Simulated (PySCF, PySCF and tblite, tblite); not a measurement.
# C7H14O: conformers and averaged spectra, part 3 of 4

PySCF and tblite. Atoms count from 0. Earlier steps stand in the parts before.

## 12. Single-point energy, conformer 4: B3LYP/def2-SVP in tetrahydrofuran

Job settings and geometry (Å):

```
{"job": {"xc": "B3LYP", "basis": "def2-SVP", "solvent": "tetrahydrofuran", "kind": "sp"}, "charge": 0, "multiplicity": 1}
C      2.672029     0.559623    -0.451961
C      1.489160    -0.339156    -0.791412
C      0.507210    -0.440735     0.387770
C     -0.651365    -1.409207     0.102540
C     -1.661697    -0.797787    -0.866021
C     -2.118101     0.551207    -0.317152
C     -0.893811     1.429973    -0.063681
O      0.025880     0.822746     0.816030
H      3.326579     0.673983    -1.313205
H      2.318908     1.541563    -0.146418
H      3.247515     0.136029     0.368156
H      1.842146    -1.344990    -1.026757
H      0.979612     0.049307    -1.674026
H      1.068329    -0.805325     1.257822
H     -0.253289    -2.344335    -0.293771
H     -1.157961    -1.626023     1.045749
H     -2.515286    -1.468266    -0.985125
H     -1.206164    -0.661439    -1.849065
H     -2.648584     0.399056     0.624958
H     -2.788674     1.052092    -1.016736
H     -0.413255     1.677642    -1.021437
H     -1.179591     2.363428     0.427854
```

What it wrote:

```text
coarse grid: 17368 points
cycle   1  E = -349.9705445015  dE =  7.771e-01  |g| = 6.599e-01  |ddm| = 4.674e+00
cycle   2  E = -349.8993320692  dE =  7.121e-02  |g| = 9.059e-01  |ddm| = 1.777e+00
cycle   3  E = -350.0669547222  dE = -1.676e-01  |g| = 1.034e-01  |ddm| = 1.138e+00
cycle   4  E = -350.0688020085  dE = -1.847e-03  |g| = 4.022e-02  |ddm| = 1.286e-01
cycle   5  E = -350.0691653232  dE = -3.633e-04  |g| = 7.220e-03  |ddm| = 4.568e-02
cycle   6  E = -350.0691762135  dE = -1.089e-05  |g| = 1.572e-03  |ddm| = 1.061e-02
cycle   7  E = -350.0691768048  dE = -5.913e-07  |g| = 3.140e-04  |ddm| = 1.842e-03
final grid: 164872 points
cycle   8  E = -350.1452560868  dE = -6.597e-05  |g| = 7.259e-03  |ddm| = 4.821e-02
cycle   9  E = -350.1452473286  dE =  8.758e-06  |g| = 9.635e-03  |ddm| = 1.648e-02
cycle  10  E = -350.1452692767  dE = -2.195e-05  |g| = 9.717e-04  |ddm| = 9.384e-03
cycle  11  E = -350.1452694489  dE = -1.722e-07  |g| = 2.496e-04  |ddm| = 1.208e-03
cycle  12  E = -350.1452694608  dE = -1.196e-08  |g| = 4.242e-05  |ddm| = 3.185e-04
cycle  13  E = -350.1452694612  dE = -3.499e-10  |g| = 1.533e-05  |ddm| = 7.247e-05
converged SCF energy = -350.1452694612
```

Run time: 14 s. Hardware: 1 thread of Arm Neoverse V1, shared host; peak memory 0.81 GiB.

This run: HOMO -6.72 eV, LUMO 1.55 eV; dipole 1.75 D.

## 13. Shieldings, conformer 5: mPW1PW91/pcSseg-1 in tetrahydrofuran

Job settings and geometry (Å):

```
{"job": {"xc": "mPW1PW91", "basis": "pcSseg-1", "solvent": "tetrahydrofuran", "kind": "nmr", "pop": false}, "charge": 0, "multiplicity": 1}
C      2.757144     0.205188    -0.359583
C      1.359276     0.798213    -0.237460
C      0.467453     0.000974     0.730875
C     -0.099944    -1.284292     0.110702
C     -1.220146    -0.980385    -0.882496
C     -2.271684    -0.112074    -0.197469
C     -1.594505     1.130728     0.378833
O     -0.566092     0.800579     1.285459
H      3.366001     0.814842    -1.023354
H      3.242923     0.166457     0.612768
H      2.720167    -0.803660    -0.763826
H      0.901704     0.845628    -1.226543
H      1.432875     1.817566     0.148595
H      1.075251    -0.264146     1.605278
H      0.702907    -1.840061    -0.374180
H     -0.503658    -1.902634     0.915495
H     -1.666137    -1.913065    -1.233982
H     -0.821900    -0.454639    -1.753168
H     -2.734324    -0.674102     0.616329
H     -3.050285     0.187547    -0.900413
H     -1.204040     1.753407    -0.439465
H     -2.303397     1.727314     0.958345
```

What it wrote:

```text
coarse grid: 17368 points
cycle   1  E = -350.1323561389  dE =  8.847e-01  |g| = 6.234e-01  |ddm| = 3.979e+00
cycle   2  E = -350.0912308123  dE =  4.113e-02  |g| = 8.009e-01  |ddm| = 1.218e+00
cycle   3  E = -350.2134620795  dE = -1.222e-01  |g| = 9.072e-02  |ddm| = 7.619e-01
cycle   4  E = -350.2147622991  dE = -1.300e-03  |g| = 3.613e-02  |ddm| = 8.488e-02
cycle   5  E = -350.2150479712  dE = -2.857e-04  |g| = 5.789e-03  |ddm| = 3.269e-02
cycle   6  E = -350.2150545748  dE = -6.604e-06  |g| = 1.198e-03  |ddm| = 6.094e-03
final grid: 164872 points
cycle   7  E = -350.2791771674  dE = -8.013e-05  |g| = 9.994e-03  |ddm| = 3.950e-02
cycle   8  E = -350.2791601719  dE =  1.700e-05  |g| = 1.384e-02  |ddm| = 1.731e-02
cycle   9  E = -350.2791988396  dE = -3.867e-05  |g| = 1.188e-03  |ddm| = 1.007e-02
cycle  10  E = -350.2791991028  dE = -2.632e-07  |g| = 3.032e-04  |ddm| = 1.246e-03
cycle  11  E = -350.2791991211  dE = -1.836e-08  |g| = 5.743e-05  |ddm| = 3.224e-04
cycle  12  E = -350.2791991218  dE = -6.336e-10  |g| = 1.900e-05  |ddm| = 6.987e-05
converged SCF energy = -350.2791991218

GIAO shielding tensors (ppm)
atom      isotropic    diamagn.    paramagn.     s11        s22        s33       span
  0 C      172.844     246.047     -73.203    161.449    169.901    187.183     25.735
  1 C      159.279     250.303     -91.024    135.629    167.366    174.844     39.215
  2 C      107.853     245.422    -137.570     79.008    100.286    144.265     65.257
  3 C      157.823     249.919     -92.095    148.867    158.851    165.752     16.885
  4 C      164.862     248.023     -83.161    155.360    168.392    170.834     15.474
  5 C      156.148     249.374     -93.226    148.236    155.595    164.614     16.378
  6 C      121.509     244.310    -122.801     98.386    111.470    154.673     56.287
  7 O      274.162     399.646    -125.484    211.288    288.203    322.995    111.707
  8 H       30.548      27.598       2.950     25.789     27.661     38.194     12.405
  9 H       30.910      29.147       1.763     26.528     28.679     37.524     10.996
 10 H       30.941      30.114       0.827     25.828     30.581     36.415     10.587
 11 H       29.534      33.036      -3.502     24.876     31.092     32.635      7.759
 12 H       30.372      32.011      -1.639     24.922     30.553     35.640     10.718
 13 H       28.083      32.988      -4.905     24.487     28.007     31.753      7.266
 14 H       30.213      32.481      -2.269     25.526     29.445     35.666     10.140
 15 H       30.080      32.070      -1.991     25.879     28.195     36.164     10.285
 16 H       30.133      29.977       0.156     25.222     27.649     37.528     12.307
 17 H       30.039      31.843      -1.804     26.172     29.277     34.669      8.497
 18 H       30.170      30.245      -0.075     26.540     27.914     36.056      9.515
 19 H       30.376      29.228       1.148     26.298     27.527     37.303     11.006
 20 H       27.958      30.900      -2.942     23.789     27.419     32.665      8.876
 21 H       27.971      28.915      -0.943     23.037     26.912     33.965     10.929
```

Wall time 34 s (1 thread of Arm Neoverse V1, shared host); peak memory 1.2 GiB.

In short: HOMO -7.09 eV, LUMO 1.60 eV; dipole 1.89 D.

## 14. Single-point energy, conformer 5: B3LYP/def2-SVP in tetrahydrofuran

Changed since step 13:

```diff
@@ -1,2 +1,2 @@
-{"job": {"xc": "mPW1PW91", "basis": "pcSseg-1", "solvent": "tetrahydrofuran", "kind": "nmr", "pop": false}, "charge": 0, "multiplicity": 1}
+{"job": {"xc": "B3LYP", "basis": "def2-SVP", "solvent": "tetrahydrofuran", "kind": "sp"}, "charge": 0, "multiplicity": 1}
 C      2.757144     0.205188    -0.359583
```

What it wrote:

```text
coarse grid: 17368 points
cycle   1  E = -349.9695806242  dE =  7.754e-01  |g| = 6.600e-01  |ddm| = 4.667e+00
cycle   2  E = -349.9025496006  dE =  6.703e-02  |g| = 8.958e-01  |ddm| = 1.884e+00
cycle   3  E = -350.0656630593  dE = -1.631e-01  |g| = 9.925e-02  |ddm| = 1.216e+00
cycle   4  E = -350.0673190372  dE = -1.656e-03  |g| = 4.106e-02  |ddm| = 1.258e-01
cycle   5  E = -350.0677010071  dE = -3.820e-04  |g| = 6.669e-03  |ddm| = 4.651e-02
cycle   6  E = -350.0677103781  dE = -9.371e-06  |g| = 1.373e-03  |ddm| = 1.003e-02
final grid: 164872 points
cycle   7  E = -350.1439184336  dE = -7.416e-05  |g| = 7.982e-03  |ddm| = 5.207e-02
cycle   8  E = -350.1439067289  dE =  1.170e-05  |g| = 1.082e-02  |ddm| = 1.843e-02
cycle   9  E = -350.1439343808  dE = -2.765e-05  |g| = 1.057e-03  |ddm| = 1.062e-02
cycle  10  E = -350.1439345847  dE = -2.040e-07  |g| = 2.781e-04  |ddm| = 1.446e-03
cycle  11  E = -350.1439345994  dE = -1.474e-08  |g| = 4.678e-05  |ddm| = 3.723e-04
cycle  12  E = -350.1439345999  dE = -4.218e-10  |g| = 1.817e-05  |ddm| = 7.681e-05
converged SCF energy = -350.1439345999
```

Wall time 14 s (1 thread of Arm Neoverse V1, shared host); peak memory 0.83 GiB.

Key values: HOMO -6.67 eV, LUMO 1.56 eV; dipole 1.76 D.

## 15. Averages: properties at mPW1PW91/pcSseg-1 in tetrahydrofuran

Job settings and geometry (Å):

```
{"job": {"study": "conf", "smiles": "CC[C@@H]1CCCCO1", "search": {"seed": 7501, "n_embed": 90, "ff_keep": 18, "window": 3.0, "nmax": 5, "temps": [150, 200, 250, 298.15, 400], "t_ref": 298.15, "order": 0.001}, "level": {"nmr": {"xc": "mPW1PW91", "basis": "pcSseg-1", "solvent": "tetrahydrofuran"}, "sp": {"xc": "B3LYP", "basis": "def2-SVP", "solvent": "tetrahydrofuran"}}, "kind": "conf"}, "charge": 0, "multiplicity": 1}
C      2.871061     0.705356    -0.145011
C      1.916225    -0.458573    -0.377502
C      0.477411    -0.097296    -0.008189
C     -0.452048    -1.315096    -0.078925
C     -1.889110    -0.894286     0.221612
C     -2.285810     0.237163    -0.723468
C     -1.255614     1.361947    -0.616073
O      0.045539     0.913112    -0.902849
H      2.534081     1.571525    -0.707457
H      2.904976     0.968068     0.910423
H      3.875670     0.444294    -0.469060
H      2.224784    -1.321722     0.215504
H      1.934139    -0.739234    -1.431520
H      0.452281     0.305478     1.021410
H     -0.397438    -1.736539    -1.084805
H     -0.117103    -2.071285     0.632497
H     -1.957811    -0.545308     1.255576
H     -2.565338    -1.743597     0.106690
H     -3.276452     0.621836    -0.477616
H     -2.300346    -0.132609    -1.750441
H     -1.461325     2.153569    -1.340382
H     -1.288184     1.792582     0.398831
```

What it wrote:

```text
conformer  sym    E(xTB)   E(DFT)   G(298.15 K)  weight  dipole/D
    1     C1      0.000    0.000    0.000   0.6131    1.630
    2     C1      0.235    0.564    0.578   0.2312    1.601
    3     C1      0.715    0.682    0.858   0.1442    1.614
    4     C1      1.230    2.144    2.469   0.0095    1.749
    5     C1      1.360    3.028    3.379   0.0021    1.760

mean shielding (ppm) by class
class atoms           150 K      200 K      250 K   298.15 K      400 K
  0 C  0            173.515    173.773    173.971    174.112    174.302
  1 C  1            151.922    152.037    152.151    152.264    152.511
  2 C  2            103.511    103.551    103.604    103.663    103.803
  3 C  3            150.035     150.39    150.667    150.875    151.197
  4 C  4            158.535    158.559     158.59     158.63    158.743
  5 C  5            155.925    155.934    155.942    155.949     155.96
  6 C  6            114.142    114.143    114.167    114.213    114.367
  7 O  7            269.499    269.363    269.353    269.437    269.792
  8 H  8,9,10        30.709     30.718     30.725     30.729     30.736
  9 H  11            30.351     30.342     30.335     30.329     30.322
 10 H  12            30.349     30.331     30.317     30.305     30.283
 11 H  13            28.664     28.646     28.631     28.617     28.592
 12 H  14            30.534     30.538     30.538     30.537     30.532
 13 H  15            30.299      30.29     30.284     30.279      30.27
 14 H  16            30.249     30.253     30.255     30.256     30.256
 15 H  17            29.888     29.883     29.881     29.879      29.88
 16 H  18            30.356     30.357     30.357     30.357     30.354
 17 H  19            30.234     30.234     30.235     30.236     30.238
 18 H  20            27.548      27.55     27.552     27.555     27.563
 19 H  21            28.137     28.132     28.127     28.123     28.117
```

The search (ETKDG and KDG, MMFF94s, GFN2-xTB) embedded 90 structures, kept 15 distinct ones after the force field and 9 after xTB; 5 were carried on (window 3.0 kcal/mol at the search's own energies). Energies: B3LYP/def2-SVP in tetrahydrofuran with D3(BJ).

Conformer by conformer (298 K):

```csv
no.,group,mirror pair,ΔE xTB,ΔE DFT,ΔG,weight (%),μ (D),C0–C1–C2–O7 (°),"A, B, C (GHz)"
1,C1,no,0.00,0.00,0.00,61.3,1.63,65,"4.04, 1.39, 1.12"
2,C1,no,0.23,0.56,0.58,23.1,1.60,167,"4.02, 1.37, 1.11"
3,C1,no,0.71,0.68,0.86,14.4,1.61,-61,"3.66, 1.48, 1.25"
4,C1,no,1.23,2.14,2.47,0.9,1.75,57,"3.40, 1.58, 1.33"
5,C1,no,1.36,3.03,3.38,0.2,1.76,155,"3.47, 1.51, 1.27"
```

Energies in kcal/mol. ΔG holds xTB vibrations and rotation, symmetry numbers and mirror pairs.

Weights (%) by temperature:

```csv
no.,150 K,200 K,250 K,298 K,400 K
1,82.6,73.4,66.4,61.3,53.8
2,12.0,17.3,20.8,23.1,25.7
3,5.4,9.2,12.2,14.4,17.5
4,0.0,0.2,0.5,0.9,2.3
5,0.0,0.0,0.1,0.2,0.7
```

How the weights hang on the way they are made:

```csv
scheme,1,2,3,4,5,mean μ (D)
DFT free energy,61,23,14,1,0,1.62
"DFT energy, symmetry counted",58,22,18,2,0,1.62
DFT energy alone,58,22,18,2,0,1.62
"xTB energy, symmetry counted",45,31,14,6,5,1.63
xTB free energy,50,33,11,4,3,1.63
lowest conformer only,100,0,0,0,0,1.63
equal weights,20,20,20,20,20,1.67
```

Shifts against references run at the same level (1H TMS 31.74, 13C TMS 186.8 ppm of shielding), by class of atoms, at 298 K:

```csv
atoms,environment,no. 1,no. 2,no. 3,average
C2,sp3 CH bonded to O,83.3,84.2,81.2,83.2
C6,sp3 CH2 bonded to O,72.7,72.7,72.9,72.6
C3,sp3 CH2 in a ring,37.4,34.6,32.1,36.0
C1,sp3 CH2,35.1,34.8,32.7,34.6
C5,sp3 CH2 in a ring,30.9,31.0,30.6,30.9
C4,sp3 CH2 in a ring,28.3,28.0,28.4,28.2
C0,methyl carbon,13.7,12.3,8.9,12.7
H20,hydrogen on an sp3 CH2 bonded to O,4.20,4.16,4.22,4.19
H21,hydrogen on an sp3 CH2 bonded to O,3.60,3.64,3.68,3.62
H13,hydrogen on an sp3 CH bonded to O,3.05,3.08,3.46,3.13
H17,hydrogen on an sp3 CH2 in a ring,1.85,1.89,1.91,1.86
H19,hydrogen on an sp3 CH2 in a ring,1.51,1.53,1.48,1.51
H16,hydrogen on an sp3 CH2 in a ring,1.50,1.44,1.50,1.49
H15,hydrogen on an sp3 CH2 in a ring,1.42,1.72,1.22,1.46
H12,hydrogen on an sp3 CH2,1.36,1.62,1.43,1.44
H11,hydrogen on an sp3 CH2,1.38,1.30,1.76,1.41
H18,hydrogen on an sp3 CH2 in a ring,1.39,1.39,1.36,1.39
H14,hydrogen on an sp3 CH2 in a ring,1.23,0.97,1.50,1.21
"H8, H9, H10",hydrogen on a methyl carbon,1.05,0.94,0.97,1.02
O7,ether oxygen,270.0 (σ),264.4 (σ),273.1 (σ),269.4 (σ)
```

Effective distances for nuclear Overhauser effects, ⟨r⁻⁶⟩^(−1/6) over all pairs of two classes (Å): H11···H12 1.77; H14···H15 1.77; H16···H17 1.77; H18···H19 1.77; H20···H21 1.78; H13···H21 2.38; H13···H15 2.47; H14···H17 2.47.

## 16. Shieldings, conformer 1, coordinates scaled (wrong unit or factor): mPW1PW91/pcSseg-1 in tetrahydrofuran

Job settings and geometry (Å):

```
{"job": {"xc": "mPW1PW91", "basis": "pcSseg-1", "solvent": "tetrahydrofuran", "scf": {"max_cycle": 89}, "kind": "nmr", "pop": false}, "charge": 0, "multiplicity": 1}
C      2.583955     0.634820    -0.130510
C      1.724602    -0.412715    -0.339751
C      0.429670    -0.087566    -0.007370
C     -0.406843    -1.183587    -0.071032
C     -1.700199    -0.804857     0.199450
C     -2.057229     0.213447    -0.651121
C     -1.130053     1.225752    -0.554466
O      0.040985     0.821801    -0.812564
H      2.280673     1.414372    -0.636711
H      2.614479     0.871261     0.819380
H      3.488103     0.399864    -0.422154
H      2.002306    -1.189550     0.193953
H      1.740725    -0.665310    -1.288368
H      0.407053     0.274931     0.919269
H     -0.357694    -1.562885    -0.976324
H     -0.105392    -1.864157     0.569248
H     -1.762030    -0.490777     1.130019
H     -2.308804    -1.569238     0.096021
H     -2.948807     0.559653    -0.429854
H     -2.070311    -0.119348    -1.575397
H     -1.315192     1.938212    -1.206344
H     -1.159365     1.613324     0.358948
```

What it wrote:

```text
final grid: 164872 points
cycle   1  E = -349.8494161783  dE =  3.724e+00  |g| = 8.186e-01  |ddm| = 4.581e+00
cycle   2  E = -349.8201699166  dE =  2.925e-02  |g| = 9.159e-01  |ddm| = 1.765e+00
cycle   3  E = -349.9970382118  dE = -1.769e-01  |g| = 1.059e-01  |ddm| = 1.108e+00
cycle   4  E = -349.9988378584  dE = -1.800e-03  |g| = 3.131e-02  |ddm| = 1.157e-01
cycle   5  E = -349.9990175340  dE = -1.797e-04  |g| = 7.522e-03  |ddm| = 3.152e-02
cycle   6  E = -349.9990267284  dE = -9.194e-06  |g| = 1.865e-03  |ddm| = 6.896e-03
cycle   7  E = -349.9990273991  dE = -6.708e-07  |g| = 2.871e-04  |ddm| = 1.551e-03
cycle   8  E = -349.9990274168  dE = -1.770e-08  |g| = 6.067e-05  |ddm| = 3.185e-04
cycle   9  E = -349.9990274176  dE = -7.406e-10  |g| = 1.876e-05  |ddm| = 6.816e-05
converged SCF energy = -349.9990274176

GIAO shielding tensors (ppm)
atom      isotropic    diamagn.    paramagn.     s11        s22        s33       span
  0 C      196.876     245.875     -48.998    181.157    199.557    209.915     28.758
  1 C      175.779     248.074     -72.295    162.902    167.651    196.783     33.881
  2 C      134.803     250.818    -116.014    121.106    129.352    153.952     32.846
  3 C      172.318     251.657     -79.338    158.227    173.793    184.935     26.708
  4 C      184.215     249.976     -65.761    178.086    179.019    195.541     17.455
  5 C      181.540     253.677     -72.137    170.738    177.827    196.056     25.318
  6 C      142.483     245.155    -102.672    118.586    132.705    176.159     57.573
  7 O      316.550     402.179     -85.629    251.272    296.502    401.876    150.603
  8 H       34.218      34.155       0.063     27.800     35.018     39.835     12.035
  9 H       35.149      33.303       1.846     29.847     32.645     42.955     13.107
 10 H       34.803      31.394       3.409     28.861     31.545     44.004     15.143
 11 H       34.264      34.755      -0.490     27.748     34.759     40.285     12.537
 12 H       34.570      35.444      -0.875     29.359     34.655     39.694     10.335
 13 H       32.877      38.458      -5.582     29.107     32.267     37.255      8.148
 14 H       34.763      36.510      -1.747     29.698     34.411     40.179     10.481
 15 H       34.148      36.108      -1.960     28.296     33.545     40.604     12.308
 16 H       34.354      35.319      -0.965     30.110     31.633     41.321     11.211
 17 H       33.726      33.436       0.291     27.586     30.951     42.642     15.056
 18 H       34.308      33.414       0.894     29.045     31.050     42.831     13.786
 19 H       34.420      34.991      -0.571     30.283     31.326     41.653     11.370
 20 H       30.698      32.804      -2.106     24.257     30.451     37.386     13.129
 21 H       31.801      34.367      -2.566     25.176     31.500     38.725     13.549
```

It took 35 s on 1 thread of Arm Neoverse V1, shared host; peak memory 1.2 GiB.

In short: HOMO -6.87 eV, LUMO 2.15 eV; dipole 1.45 D.

The input is unsound on purpose (coordinates scaled (wrong unit or factor)), so these values are not to be used.

## 17. Single-point energy, conformer 1, coordinates scaled (wrong unit or factor): B3LYP/def2-SVP in tetrahydrofuran

Changed since step 16:

```diff
@@ -1,2 +1,2 @@
-{"job": {"xc": "mPW1PW91", "basis": "pcSseg-1", "solvent": "tetrahydrofuran", "scf": {"max_cycle": 89}, "kind": "nmr", "pop": false}, "charge": 0, "multiplicity": 1}
+{"job": {"xc": "B3LYP", "basis": "def2-SVP", "solvent": "tetrahydrofuran", "scf": {"max_cycle": 89}, "kind": "sp"}, "charge": 0, "multiplicity": 1}
 C      2.583955     0.634820    -0.130510
```

What it wrote:

```text
final grid: 164872 points
cycle   1  E = -349.6607353491  dE =  3.509e+00  |g| = 8.414e-01  |ddm| = 6.213e+00
cycle   2  E = -349.5967169312  dE =  6.402e-02  |g| = 1.026e+00  |ddm| = 2.968e+00
cycle   3  E = -349.8319908236  dE = -2.353e-01  |g| = 1.103e-01  |ddm| = 1.870e+00
cycle   4  E = -349.8340783800  dE = -2.088e-03  |g| = 3.528e-02  |ddm| = 1.940e-01
cycle   5  E = -349.8343133849  dE = -2.350e-04  |g| = 8.785e-03  |ddm| = 5.038e-02
cycle   6  E = -349.8343269653  dE = -1.358e-05  |g| = 2.141e-03  |ddm| = 1.279e-02
cycle   7  E = -349.8343279077  dE = -9.424e-07  |g| = 3.146e-04  |ddm| = 2.490e-03
cycle   8  E = -349.8343279297  dE = -2.199e-08  |g| = 7.206e-05  |ddm| = 4.977e-04
cycle   9  E = -349.8343279308  dE = -1.100e-09  |g| = 2.111e-05  |ddm| = 1.109e-04
cycle  10  E = -349.8343279309  dE = -9.720e-11  |g| = 3.248e-06  |ddm| = 2.906e-05
converged SCF energy = -349.8343279309
```

Wall time 17 s (1 thread of Arm Neoverse V1, shared host); peak memory 1 GiB.

In short: HOMO -6.51 eV, LUMO 2.10 eV; dipole 1.34 D.

The input is unsound on purpose (coordinates scaled (wrong unit or factor)), so these values are not to be used.

(Part 3 of 4 ends here.)
